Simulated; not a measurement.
# BaZn: the cost of one run

Program: an electronic-structure code. Level of theory: DFT PBE, scalar-relativistic, plane waves, PAW. These are calculated values, not measurements.

1 further run of the same task is left out (set aside as unsound or not needed).

## Step 1: The structure to begin with

It takes space group Pm-3m (No. 221, cubic). The conventional cell has a = 3.800 Å, b = 3.800 Å, c = 3.800 Å, α = 90.00°, β = 90.00°, γ = 90.00°. Ca (site symmetry m-3m) is surrounded by 8 Hg at 3.29 Å. Hg (site symmetry m-3m) has 8 Ca at 3.29 Å as nearest neighbours.

Coordinates:

```cif
data_structure
_symmetry_space_group_name_H-M 'Pm-3m'
_symmetry_Int_Tables_number 221
_cell_length_a 3.7995
_cell_length_b 3.7995
_cell_length_c 3.7995
_cell_angle_alpha 90.000
_cell_angle_beta 90.000
_cell_angle_gamma 90.000
_cell_volume 54.85
loop_
_atom_site_label
_atom_site_type_symbol
_atom_site_symmetry_multiplicity
_atom_site_Wyckoff_symbol
_atom_site_fract_x
_atom_site_fract_y
_atom_site_fract_z
_atom_site_occupancy
Ca1 Ca 1 a 0.00000 0.00000 0.00000 1
Hg1 Hg 1 b 0.50000 0.50000 0.50000 1
```

It goes back to an entry of the Materials Project, which need not be the stable form.

It is the result of an earlier relaxation at this level (volume 27.43 Å³/atom; gap on the mesh: none (metal)).

## Step 2: The substitution Ca → Ba, Hg → Zn

BaZn starts from the relaxed positions of CaHg, with all lengths scaled by 1.064, a guess from tabulated radii.

## Step 3: A first look at the start (BaZn)

Input file input.yaml:

```yaml
crystal:
  lattice:
    - [4.0437969482, 0.0, 0.0]
    - [0.0, 4.0437969482, 0.0]
    - [0.0, 0.0, 4.0437969482]
  atoms:
    - { symbol: Ba, position: [0.0, 0.0, 0.0] }
    - { symbol: Zn, position: [0.5, 0.5, 0.5] }
basis:
  ecutwfc: 420
kpoints:
  mp_grid: { grid: [4, 4, 4] }
hamiltonian:
  xc: pbe
scf:
  occupations: { method: gaussian, width: 0.1 }
output:
  forces: true
  stress: true
  eigenvalues: true
```

Q: Estimate wall time and peak memory on 1 thread of an Arm CPU, shared host.

About 2 s, with a peak of 0.3 GiB.
